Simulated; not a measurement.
**TiSi2: one candidate structure**

Aim: relax TiSi2 from this start, NbAs2 type (C2, No. 5), and see where it ends.

Method: DFT PBE, scalar-relativistic, plane waves, PAW.

## Step 1: The starting structure

It takes space group C2 (No. 5, monoclinic). The conventional cell has a = 8.532 Å, b = 3.084 Å, c = 7.105 Å, α = 90.00°, β = 119.46°, γ = 90.00°. Ti (site symmetry 1) has 8 Si at 2.31 to 2.57 Å as nearest neighbours. Around Si (site symmetry 1) lie 3 Si at 2.23 to 2.59 Å and 3 Ti at 2.31 to 2.57 Å. Si (site symmetry 1) has 5 Ti at 2.43 to 2.51 Å and 1 Si at 2.71 Å as nearest neighbours.

As a file:

```cif
data_structure
_symmetry_space_group_name_H-M 'P 1'
_symmetry_Int_Tables_number 1
_cell_length_a 4.5364
_cell_length_b 4.5364
_cell_length_c 7.1053
_cell_angle_alpha 117.550
_cell_angle_beta 117.550
_cell_angle_gamma 39.747
_cell_volume 81.40
loop_
_atom_site_label
_atom_site_type_symbol
_atom_site_fract_x
_atom_site_fract_y
_atom_site_fract_z
_atom_site_occupancy
Ti1 Ti 0.84440 0.84440 0.30440 1
Ti2 Ti 0.15560 0.15560 0.69560 1
Si1 Si 0.07290 0.20690 0.02570 1
Si2 Si 0.79310 0.92710 0.97430 1
Si3 Si 0.60680 0.58280 0.39280 1
Si4 Si 0.41720 0.39320 0.60720 1
```

## Step 2: Probe: one point at the start

input.yaml reads:

```yaml
crystal:
  lattice:
    - [4.2662134413, -1.5421196668, 0.0]
    - [4.2662134413, 1.5421196668, 0.0]
    - [-3.4945198538, 0.0, 6.1866158876]
  atoms:
    - { symbol: Ti, position: [0.8444, 0.8444, 0.3044] }
    - { symbol: Ti, position: [0.1556, 0.1556, 0.6956] }
    - { symbol: Si, position: [0.0729, 0.2069, 0.0257] }
    - { symbol: Si, position: [0.7931, 0.9271, 0.9743] }
    - { symbol: Si, position: [0.6068, 0.5828, 0.3928] }
    - { symbol: Si, position: [0.4172, 0.3932, 0.6072] }
basis:
  ecutwfc: 420
kpoints:
  mp_grid: { grid: [6, 6, 4] }
hamiltonian:
  xc: pbe
scf:
  occupations: { method: gaussian, width: 0.1 }
  lower_state_search: "off"
output:
  forces: true
  stress: true
  eigenvalues: true
```

Command:

```sh
$ dft run input.yaml --threads 1 --pin off --max-ram 2560MiB --backend cpu --events-out ev --progress --plain --runs-dir out
```

What it wrote, shortened:

```text
Warning: RAYON_NUM_THREADS=1 ignored (pool sized by the plan → 1); use --threads N
[...]
Pseudopotentials: kind: paw
Pseudopotential: Ti, paw, valence charge 12, recommended cutoff 420 eV (normal), Ti.paw
Pseudopotential: Si, paw, valence charge 4, recommended cutoff 420 eV (normal), Si.paw
Functional definition: PBE
[...]
Crystal: 6 atoms, lattice volume = 81.404 Å³
Basis set: ecut = 420 eV, 1597 PW (Γ), exchange–correlation on 64×64×96 points (8 copies of the dense FFT grid, shifted against one another)
Bands: 26, of which v1, the nominal top of the filled ones, is band 20 counted from 1 (19 counted from 0)
Symmetry: 2 space group operations
Space group: C2 (ITA 5), of the structure as read, at distance tolerance 4.3e-5 Å
k-points: 47 of 144 (time reversal used)
[...]
SCF iter   1: F=—  HF=-7540.093722 eV  |F-HF|=—  |Δ(HF+E_count)|=         —  Δρ=9.03e-3  dr2=1.03e-1  ethr=1.77e-3  ⟨swp⟩=6.1  Hψ=6104  notcnv=0
[...]
SCF iter   6: F=-7540.072723 eV  HF=-7540.072723 eV  |F-HF|=1.85e-8  |Δ(HF+E_count)|=   9.27e-8  Δρ=1.01e-5  dr2=9.42e-8  ethr=2.50e-10  ⟨swp⟩=8.2  Hψ=5376  notcnv=0
[...]
SCF converged after 6 iterations
Free energy (F): -7540.072723 eV
[...]
E sigma→0 (E₀):  -7540.054248 eV
Entropy (-TS):   -0.036951 eV (-6.158 meV/atom)
Fermi energy:    12.735408 eV
[...]
--- Forces (eV/Å), atoms counted from 1 ---
  atom   1  Ti    -0.79947046     0.58388480     1.14056688
  atom   2  Ti     0.79947046     0.58388480    -1.14056688
  atom   3  Si     0.28425049    -0.75580590    -0.27062861
  atom   4  Si    -0.28425049    -0.75580590     0.27062861
  atom   5  Si     0.80671915     0.17192729    -1.06667503
  atom   6  Si    -0.80671915     0.17192729     1.06667503
[...]
--- Stress (GPa, compression-positive) ---
       41.725866       0.000000       3.292292
        0.000000      24.446937      -0.000000
        3.292290      -0.000000      35.634367
  P = ⅓ Tr σ = 33.9357 GPa (339.357 kbar)
--- Band table (eV; the first three rows and the last of 47) ---
  k-point 0: bands = ["-42.8526", "-42.8066", "-19.4308", "-19.3357", "-19.2897", "-19.1016", "-19.0635", "-19.0516", "0.4611", "3.4264", "5.1729", "7.5950", "8.4099", "9.2523", "9.5907", "11.8021", "12.0274", "12.2829", "12.7294", "12.8693", "13.5937", "13.7572", "14.1396", "14.6833", [...]
[...]
```

It took 3.1 s on 1 thread of AMD EPYC 9R45 (Zen 5), shared host; peak memory 0.42 GiB.

Read-out: pressure 33.9 GPa, largest force 1.51 eV/Å, gap on this mesh none (metal). Stress or forces are large, so a loose relaxation on a coarse mesh comes first.

## Step 3: Rough relaxation on the coarse mesh

Edit input.yaml of step 2 so:

```diff
@@ -25 +25,6 @@
   eigenvalues: true
+relax:
+  adjacent_minimum: "off"
+  f_tol: 0.04
+  max_steps: 70
+  cell: { stress_tol: 0.4 }
```

Command:

```sh
$ dft run input.yaml --threads 1 --pin off --max-ram 2560MiB --backend cpu --events-out ev --progress --plain --runs-dir out
```

What it wrote:

```text
Warning: RAYON_NUM_THREADS=1 ignored (pool sized by the plan → 1); use --threads N
Engine: dft, x86_64-unknown-linux-gnu
[... 4 set-up lines as earlier in the session ...]
  parameter kappa = 0.804
  parameter beta = 0.06672455060314922
  exchange = pbe_x(kappa = kappa, mu = beta*pi^2/3)
  correlation = pbe_c(beta = beta)
Crystal: 6 atoms, lattice volume = 81.404 Å³
Basis set: ecut = 420 eV, 1597 PW (Γ), exchange–correlation on 64×64×96 points (8 copies of the dense FFT grid, shifted against one another)
Bands: 26, of which v1, the nominal top of the filled ones, is band 20 counted from 1 (19 counted from 0)
[... 2 set-up lines as earlier in the session ...]
k-points: 47 of 144 (time reversal used)
Non-local potential: Ti, projectors of the file, l = 0: 3, l = 1: 2, l = 2: 3, l = 3: 1
Non-local potential: Si, projectors of the file, l = 0: 2, l = 1: 2, l = 2: 2
PAW form: soft (Blöchl's): semilocal exchange-correlation on the pseudo side does not see the compensation charge
PAW one-centre angular grid: Ti, 590 points (default); XC on 64 Gauss nodes
PAW one-centre angular grid: Si, 110 points (default); XC on 64 Gauss nodes
Initial density: superposition of atomic densities (neutral atoms: chi_scale 0, normalization atom), corrected by the library's trained network
Initial wavefunctions: pseudopotential atomic-orbital guess
Functional: x = pbe(κ = 0.804, μ = 0.2195149727645171), c = pbe(β = 0.06672455060314922)
SCF iter   1: F=—  HF=-7540.093722 eV  |F-HF|=—  |Δ(HF+E_count)|=         —  Δρ=9.03e-3  dr2=1.03e-1  ethr=1.77e-3  ⟨swp⟩=6.1  Hψ=6109  notcnv=0
preconditioner: auto → Kerker (q_TF=auto, 2.424 Å⁻¹)  [metal: Δε(μ)=0.017 eV  Ē_g=5.883 eV  σ=0.100 eV  W_gap=0.10  n_scr=20 (ndim 8)  ℏωp=20.2 eV  f_vac=0.000  D(μ)=7.22/eV (n_scr^D=76)]
SCF iter   2: F=—  HF=-7540.077715 eV  |F-HF|=—  |Δ(HF+E_count)|=   1.60e-2  Δρ=4.79e-3  dr2=2.78e-2  ethr=2.57e-4  ⟨swp⟩=1.0  Hψ=1598  notcnv=0
SCF iter   3: F=—  HF=-7540.072738 eV  |F-HF|=—  |Δ(HF+E_count)|=   4.98e-3  Δρ=6.91e-4  dr2=3.18e-4  ethr=6.94e-5  ⟨swp⟩=2.3  Hψ=1586  notcnv=0
SCF iter   4: F=—  HF=-7540.072734 eV  |F-HF|=—  |Δ(HF+E_count)|=   3.43e-6  Δρ=1.90e-4  dr2=2.58e-5  ethr=7.95e-7  ⟨swp⟩=2.5  Hψ=1851  notcnv=0
SCF iter   5: F=—  HF=-7540.072723 eV  |F-HF|=—  |Δ(HF+E_count)|=   1.09e-5  Δρ=3.63e-5  dr2=1.20e-6  ethr=6.45e-8  ⟨swp⟩=2.8  Hψ=2067  notcnv=0
SCF iter   6: F=-7540.072723 eV  HF=-7540.072723 eV  |F-HF|=1.85e-8  |Δ(HF+E_count)|=   9.29e-8  Δρ=1.01e-5  dr2=9.43e-8  ethr=2.50e-10  ⟨swp⟩=8.2  Hψ=5378  notcnv=0
SCF 1 converged in 6 iterations: F = -7540.072723 eV  dr2 = 9.43e-8
relax step   1: F+E_penalty+E_count = -7540.07272335 eV  Δ(F+E_penalty+E_count) = +0.000e0 eV  max|allowed force component| = 1.141e0 eV/Å  Δτ_max = 0.0000 Å  P = +33.936 GPa  Ω = 81.404 Å³  (6 SCF iters, dr2 threshold 1.00e-7 eV, accepted)
Crystal: 6 atoms, lattice volume = 90.583 Å³
Basis set: ecut = 420 eV, 1755 PW (Γ), exchange–correlation on 64×64×96 points (8 copies of the dense FFT grid, shifted against one another)
Initial density: handed on by an earlier stage of this run
Initial wavefunctions: those handed on with the density
iter 1 solved again at ethr=1.86e-3 eV; its pass at ethr=3.10e-3 eV (dr2=7.42e-1 eV) is discarded
SCF iter   1: F=—  HF=-7541.780581 eV  |F-HF|=—  |Δ(HF+E_count)|=         —  Δρ=1.72e-2  dr2=7.41e-1  ethr=1.86e-3  ⟨swp⟩=1.0  Hψ=6789  notcnv=0
preconditioner: auto → Kerker (q_TF=auto, 2.381 Å⁻¹)  [metal: Δε(μ)=0.007 eV  Ē_g=5.603 eV  σ=0.100 eV  W_gap=0.04  n_scr=20 (ndim 8)  ℏωp=19.1 eV  f_vac=0.000  D(μ)=8.21/eV (n_scr^D=94)]
SCF iter   2: F=—  HF=-7541.695805 eV  |F-HF|=—  |Δ(HF+E_count)|=   8.48e-2  Δρ=7.46e-3  dr2=1.74e-1  ethr=1.85e-3  ⟨swp⟩=2.3  Hψ=1492  notcnv=0
SCF iter   3: F=—  HF=-7541.668074 eV  |F-HF|=—  |Δ(HF+E_count)|=   2.77e-2  Δρ=1.37e-3  dr2=3.19e-3  ethr=4.34e-4  ⟨swp⟩=2.0  Hψ=1684  notcnv=0
SCF iter   4: F=—  HF=-7541.667884 eV  |F-HF|=—  |Δ(HF+E_count)|=   1.90e-4  Δρ=3.97e-4  dr2=1.73e-4  ethr=7.97e-6  ⟨swp⟩=2.1  Hψ=1771  notcnv=0
SCF iter   5: F=—  HF=-7541.667861 eV  |F-HF|=—  |Δ(HF+E_count)|=   2.33e-5  Δρ=8.79e-5  dr2=1.05e-5  ethr=4.33e-7  ⟨swp⟩=2.4  Hψ=1769  notcnv=0
SCF iter   6: F=-7541.667860 eV  HF=-7541.667861 eV  |F-HF|=1.71e-7  |Δ(HF+E_count)|=   9.55e-8  Δρ=2.31e-5  dr2=4.30e-7  ethr=1.50e-9  ⟨swp⟩=5.4  Hψ=6346  notcnv=0
SCF 2 converged in 6 iterations: F = -7541.667860 eV  dr2 = 4.30e-7
relax step   2: F+E_penalty+E_count = -7541.66786044 eV  Δ(F+E_penalty+E_count) = -1.595e0 eV  max|allowed force component| = 1.044e0 eV/Å  Δτ_max = 0.0418 Å  P = +12.566 GPa  Ω = 90.583 Å³  energy of the carried Pulay correction = -1.813e-3 eV  (6 SCF iters, dr2 threshold 6.00e-7 eV, accepted)
Crystal: 6 atoms, lattice volume = 95.651 Å³
Basis set: ecut = 420 eV, 1869 PW (Γ), exchange–correlation on 64×64×96 points (8 copies of the dense FFT grid, shifted against one another)
iter 1 solved again at ethr=7.81e-4 eV; its pass at ethr=3.10e-3 eV (dr2=3.12e-1 eV) is discarded
SCF iter   1: F=—  HF=-7542.721670 eV  |F-HF|=—  |Δ(HF+E_count)|=         —  Δρ=1.38e-2  dr2=3.15e-1  ethr=7.81e-4  ⟨swp⟩=1.0  Hψ=6930  notcnv=0
preconditioner: auto → Kerker (q_TF=auto, 2.359 Å⁻¹)  [metal: Δε(μ)=0.020 eV  Ē_g=5.418 eV  σ=0.100 eV  W_gap=0.11  n_scr=20 (ndim 8)  ℏωp=18.6 eV  f_vac=0.000  D(μ)=5.16/eV (n_scr^D=58)]
SCF iter   2: F=—  HF=-7542.679859 eV  |F-HF|=—  |Δ(HF+E_count)|=   4.18e-2  Δρ=6.93e-3  dr2=7.68e-2  ethr=7.81e-4  ⟨swp⟩=2.3  Hψ=1511  notcnv=0
SCF iter   3: F=—  HF=-7542.666165 eV  |F-HF|=—  |Δ(HF+E_count)|=   1.37e-2  Δρ=1.34e-3  dr2=2.14e-3  ethr=1.92e-4  ⟨swp⟩=2.2  Hψ=1562  notcnv=0
SCF iter   4: F=—  HF=-7542.666040 eV  |F-HF|=—  |Δ(HF+E_count)|=   1.25e-4  Δρ=3.27e-4  dr2=1.05e-4  ethr=5.36e-6  ⟨swp⟩=2.2  Hψ=1705  notcnv=0
SCF iter   5: F=—  HF=-7542.666017 eV  |F-HF|=—  |Δ(HF+E_count)|=   2.36e-5  Δρ=7.58e-5  dr2=9.44e-6  ethr=2.63e-7  ⟨swp⟩=2.8  Hψ=2084  notcnv=0
SCF iter   6: F=-7542.666015 eV  HF=-7542.666016 eV  |F-HF|=2.34e-7  |Δ(HF+E_count)|=   1.03e-6  Δρ=2.05e-5  dr2=5.46e-7  ethr=1.50e-9  ⟨swp⟩=5.3  Hψ=6769  notcnv=0
SCF 3 converged in 6 iterations: F = -7542.666015 eV  dr2 = 5.46e-7
relax step   3: F+E_penalty+E_count = -7542.66601546 eV  Δ(F+E_penalty+E_count) = -9.982e-1 eV  max|allowed force component| = 1.032e0 eV/Å  Δτ_max = 0.1434 Å  P = +1.443 GPa  Ω = 95.651 Å³  energy of the carried Pulay correction = -2.733e-3 eV  (6 SCF iters, dr2 threshold 6.00e-7 eV, accepted)
[... from here on, the SCF cycles and remarks between the steps are left out ...]
relax step   4: F+E_penalty+E_count = -7543.56886574 eV  Δ(F+E_penalty+E_count) = -9.029e-1 eV  max|allowed force component| = 6.516e-1 eV/Å  Δτ_max = 0.1958 Å  P = -4.938 GPa  Ω = 97.169 Å³  energy of the carried Pulay correction = -2.999e-3 eV  (6 SCF iters, dr2 threshold 6.00e-7 eV, accepted)
relax step   5: F+E_penalty+E_count = -7544.08191291 eV  Δ(F+E_penalty+E_count) = -5.130e-1 eV  max|allowed force component| = 6.579e-1 eV/Å  Δτ_max = 0.1935 Å  P = -7.022 GPa  Ω = 95.073 Å³  energy of the carried Pulay correction = -2.631e-3 eV  (6 SCF iters, dr2 threshold 6.00e-7 eV, accepted)
relax step   6: F+E_penalty+E_count = -7544.33994297 eV  Δ(F+E_penalty+E_count) = -2.580e-1 eV  max|allowed force component| = 2.350e-1 eV/Å  Δτ_max = 0.0643 Å  P = -4.195 GPa  Ω = 91.542 Å³  energy of the carried Pulay correction = -1.991e-3 eV  (6 SCF iters, dr2 threshold 6.00e-7 eV, accepted)
relax step   7: F+E_penalty+E_count = -7544.38498347 eV  Δ(F+E_penalty+E_count) = -4.504e-2 eV  max|allowed force component| = 1.186e-1 eV/Å  Δτ_max = 0.0291 Å  P = -0.270 GPa  Ω = 88.976 Å³  energy of the carried Pulay correction = -1.509e-3 eV  (6 SCF iters, dr2 threshold 6.00e-7 eV, accepted)
relax step   8: F+E_penalty+E_count = -7544.39196568 eV  Δ(F+E_penalty+E_count) = -6.982e-3 eV  max|allowed force component| = 6.831e-2 eV/Å  Δτ_max = 0.0345 Å  P = +0.503 GPa  Ω = 88.522 Å³  energy of the carried Pulay correction = -1.423e-3 eV  (6 SCF iters, dr2 threshold 6.00e-7 eV, accepted)
relax step   9: F+E_penalty+E_count = -7544.39602099 eV  Δ(F+E_penalty+E_count) = -4.055e-3 eV  max|allowed force component| = 3.387e-2 eV/Å  Δτ_max = 0.0130 Å  P = +0.138 GPa  Ω = 88.749 Å³  energy of the carried Pulay correction = -1.466e-3 eV  (6 SCF iters, dr2 threshold 6.00e-7 eV, accepted)
relax step  10: F+E_penalty+E_count = -7544.43087569 eV  Δ(F+E_penalty+E_count) = -3.485e-2 eV  max|allowed force component| = 3.849e-2 eV/Å  Δτ_max = 0.0000 Å  P = +0.709 GPa  Ω = 88.749 Å³  stress off target by 1.55e0 GPa  SCF on the basis re-selected at this cell (its energy is not comparable with the rows above)  (6 SCF iters)
relax step  11: F+E_penalty+E_count = -7544.43383260 eV  Δ(F+E_penalty+E_count) = -2.957e-3 eV  max|allowed force component| = 1.564e-2 eV/Å  Δτ_max = 0.0095 Å  P = +0.031 GPa  Ω = 89.137 Å³  energy of the carried Pulay correction = -5.944e-5 eV  (6 SCF iters, dr2 threshold 6.00e-7 eV, accepted)
iter 1 solved again at ethr=1.62e-7 eV; its pass at ethr=3.10e-3 eV (dr2=6.47e-5 eV) is discarded
SCF iter   1: F=—  HF=-7544.433863 eV  |F-HF|=—  |Δ(HF+E_count)|=         —  Δρ=6.74e-5  dr2=8.98e-8  ethr=1.62e-7  ⟨swp⟩=3.0  Hψ=8801  notcnv=0
preconditioner: auto → Kerker (q_TF=auto, 2.387 Å⁻¹)  [metal: Δε(μ)=0.024 eV  Ē_g=5.873 eV  σ=0.100 eV  W_gap=0.13  n_scr=20 (ndim 8)  ℏωp=19.3 eV  f_vac=0.000  D(μ)=3.00/eV (n_scr^D=20)]
SCF iter   2: F=—  HF=-7544.433886 eV  |F-HF|=—  |Δ(HF+E_count)|=   2.26e-5  Δρ=3.41e-5  dr2=2.27e-8  ethr=2.25e-10  ⟨swp⟩=2.0  Hψ=1777  notcnv=0
iter 3 did not close the SCF: its close was put off for the readings that it lacked (scf_convergence_deferred on its scf_iter line)
SCF iter   3: F=-7544.433889 eV  HF=-7544.433889 eV  |F-HF|=1.26e-9  |Δ(HF+E_count)|=   2.45e-6  Δρ=9.11e-7  dr2=1.64e-10  ethr=5.67e-11  ⟨swp⟩=1.0  Hψ=1222  notcnv=0
iter 4 did not close the SCF: its close was put off for the readings that it lacked (scf_convergence_deferred on its scf_iter line)
SCF iter   4: F=-7544.433889 eV  HF=-7544.433889 eV  |F-HF|=9.09e-13  |Δ(HF+E_count)|=   1.32e-9  Δρ=2.06e-7  dr2=2.76e-11  ethr=1.00e-12  ⟨swp⟩=1.0  Hψ=1223  notcnv=0
iter 5 did not close the SCF: its close was put off for the readings that it lacked (scf_convergence_deferred on its scf_iter line)
SCF iter   5: F=-7544.433889 eV  HF=-7544.433889 eV  |F-HF|=1.82e-12  |Δ(HF+E_count)|=  7.28e-12  Δρ=5.74e-8  dr2=5.36e-12  ethr=1.00e-12  ⟨swp⟩=1.0  Hψ=1222  notcnv=0
iter 6 did not close the SCF: its close was put off for the readings that it lacked (scf_convergence_deferred on its scf_iter line)
SCF iter   6: F=-7544.433889 eV  HF=-7544.433889 eV  |F-HF|=9.09e-13  |Δ(HF+E_count)|=  9.09e-13  Δρ=1.70e-8  dr2=1.36e-13  ethr=1.00e-12  ⟨swp⟩=1.0  Hψ=1222  notcnv=0
SCF iter   7: F=-7544.433889 eV  HF=-7544.433889 eV  |F-HF|=0.00e0  |Δ(HF+E_count)|=  9.09e-13  Δρ=6.43e-9  dr2=3.24e-14  ethr=1.00e-12  ⟨swp⟩=1.0  Hψ=2649  notcnv=0
SCF 12 converged in 7 iterations: F = -7544.433889 eV  dr2 = 3.24e-14
relax step  12: F+E_penalty+E_count = -7544.43388852 eV  Δ(F+E_penalty+E_count) = -5.592e-5 eV  max|allowed force component| = 1.563e-2 eV/Å  Δτ_max = 0.0000 Å  P = +0.030 GPa  Ω = 89.137 Å³  stress off target by 1.82e-1 GPa  SCF on the basis re-selected at this cell (its energy is not comparable with the rows above)  (7 SCF iters)
basis re-selected at this cell: Δ(F+E_penalty+E_count) = -5.592e-5 eV, ΔP = -0.001 GPa vs the last step (what re-selecting the basis moved, of the pressure what is left beyond the Pulay correction that the steps carried, after the strain that the cell walked since its last selection, with what the two solves' SCF thresholds leave and, on support functions, any second-order correction that the steps lacked; it is no measure of the basis error at this ecutwfc). This SCF's stress stands 1.82e-1 GPa from its target on what of the cell is left free (relax.cell.stress_tol is 4.00e-1 GPa) and its largest allowed force component is 1.56e-2 eV/Å (relax.f_tol is 4.00e-2 eV/Å): within both
SCF converged after 7 iterations
Free energy (F): -7544.433889 eV
Harris-Foulkes:  -7544.433889 eV  (|F-HF|=0.00e0)
Internal energy: -7544.418904 eV  (E = F + TS)
E sigma→0 (E₀):  -7544.426396 eV
Entropy (-TS):   -0.014984 eV (-2.497 meV/atom)
Fermi energy:    11.780427 eV
--- Per-component energies (eV) ---
  E_band       = -246.179356
  E_kinetic    = 713.476121
  E_local      = -2278.022265  (includes V_loc(G=0)·N_el)
  E_nonlocal   = 116.843705
  E_hartree    = 995.226235
  E_xc         = -421.090597
  E_vxc        = -438.197211  (∫ρ·V_xc dr)
  E_paw        = -4145.118188  (= ΣΔE_a)
  E_vpaw       = -350.732489  (= ΣTr[D̂ρ^β])
  E_aug_tail   = 0.000305  (compensation charges beyond the density's cutoff)
  E_ewald      = -2525.734219
  E_smearing   = -0.014984  (= −TS)
  E_closure    = 0.000000  (closes the sum)
  Σ components = -7544.433889   (vs F -7544.433889, Δ=0.00e0)
--- Forces (eV/Å), atoms counted from 1 ---
  atom   1  Ti     0.01319613    -0.00316449     0.01317638
  atom   2  Ti    -0.01319613    -0.00316449    -0.01317638
  atom   3  Si    -0.01511312    -0.00456420    -0.01053307
  atom   4  Si     0.01511312    -0.00456420     0.01053307
  atom   5  Si    -0.00235256     0.00772869     0.01563383
  atom   6  Si     0.00235256     0.00772869    -0.01563383
  max |Σ_I F_I| component: 2.09e-10 eV/Å
--- Stress (GPa, compression-positive) ---
        0.053138       0.000000      -0.084987
        0.000000      -0.090078       0.000000
       -0.084987       0.000000       0.125796
  P = ⅓ Tr σ = 0.0296 GPa (0.296 kbar)
--- Band table (eV; the first three rows and the last of 47) ---
  k-point 0: bands = ["-44.5938", "-44.5710", "-20.9849", "-20.9300", "-20.8941", "-20.8444", "-20.7402", "-20.7151", "-0.5766", "3.1400", "3.2154", "6.0253", "6.4663", "7.9858", "8.8519", "10.6629", "10.9404", "11.3083", "12.0393", "12.5289", "13.3225", "13.3741", "13.4856", "14.0869", "14.3515", "14.8380"]
  k-point 1: bands = ["-44.5938", "-44.5710", "-20.9841", "-20.9291", "-20.8953", "-20.8451", "-20.7401", "-20.7151", "-0.4077", "1.9357", "4.3325", "5.9949", "6.6943", "8.3795", "9.0761", "9.8838", "10.7400", "10.9096", "12.0630", "12.6324", "12.7071", "13.2693", "13.9416", "13.9530", "14.1136", "14.9736"]
  k-point 2: bands = ["-44.5938", "-44.5710", "-20.9832", "-20.9280", "-20.8967", "-20.8457", "-20.7400", "-20.7152", "-0.1658", "1.3083", "4.6962", "5.9688", "7.7065", "7.9764", "9.2570", "9.8145", "10.2050", "10.2987", "12.1165", "12.5378", "12.6328", "13.4452", "13.5864", "13.9515", "14.1448", "15.1284"]
  k-point 46: bands = ["-44.5890", "-44.5755", "-20.9907", "-20.9581", "-20.8691", "-20.8437", "-20.7454", "-20.7099", "1.0495", "1.3976", "2.5918", "5.7943", "6.7418", "6.9970", "9.8281", "10.9529", "11.1370", "11.6350", "12.3540", "12.8128", "12.8261", "13.2249", "13.9012", "14.3803", "14.7066", "14.9170"]
--- Relaxed structure (10 steps of the walk, 10 accepted, 2 SCFs on fresh bases) ---
  F+E_penalty+E_count = -7544.43388852 eV   max|allowed force component| = 1.563e-2 eV/Å   (the final SCF, on the basis selected at the relaxed cell)
  cell:  # Å, volume = 89.1375 Å³
    - [4.626624022614775, -1.520593130636058, 0.5774664690388731]
    - [4.626624022614775, 1.5205931306360576, 0.5774664690388731]
    - [-2.9523291425721907, 4.885252489367385e-17, 5.9666036746927436]
  atoms:
    - { symbol: Ti, position: [0.800258885220203, 0.8368857012852148, 0.348398110491025] }
    - { symbol: Ti, position: [0.16311429871478506, 0.19974111477979703, 0.6516018895089751] }
    - { symbol: Si, position: [0.12645787344941214, 0.16462669089761822, 0.03797835783458818] }
    - { symbol: Si, position: [0.8353733091023814, 0.8735421265505878, 0.9620216421654118] }
    - { symbol: Si, position: [0.520684162328533, 0.555888528815315, 0.3210222697268015] }
    - { symbol: Si, position: [0.44411147118468475, 0.4793158376714668, 0.6789777302731984] }
```

Wall time 35 s (1 thread of AMD EPYC 9R45 (Zen 5), shared host); peak memory 0.47 GiB.

Relaxation path:

```csv
step,energy from step 1 (eV/cell),largest force component (eV/Å),pressure (GPa),volume (Å³)
1,0.0000,1.1406,33.94,81.40
2,-1.5951,1.0440,12.57,90.58
3,-2.5933,1.0316,1.44,95.65
4,-3.4961,0.6516,-4.94,97.17
5,-4.0092,0.6579,-7.02,95.07
6,-4.2672,0.2350,-4.20,91.54
7,-4.3123,0.1186,-0.27,88.98
8,-4.3192,0.0683,0.50,88.52
9,-4.3233,0.0339,0.14,88.75
10,-4.3582,0.0385,0.71,88.75
11,-4.3611,0.0156,0.03,89.14
12,-4.3612,0.0156,0.03,89.14
```

Step 1 is the start. Steps 10, 12 each repeat the geometry before them on a plane-wave basis chosen anew, so the energy can jump there without any move.

Lengths and angles in the start's conventional setting:

|  | before | after | change |
| --- | --- | --- | --- |
| a (Å) | 8.532 | 9.325 | +9.3 % |
| b (Å) | 3.084 | 3.041 | -1.4 % |
| c (Å) | 7.105 | 6.657 | -6.3 % |
| β (°) | 119.46 | 109.21 | -8.6 % |
| volume (Å³/atom) | 13.57 | 14.86 | +9.5 % |
| shortest distance (Å) | 2.231 | 2.560 | +14.7 % |
| space group (0.01 Å) | C2 | C2/m | changed |

The run keeps the 2 symmetry operations of the start, so it could not have lowered the symmetry.

(Part 1 of 2 ends here.)
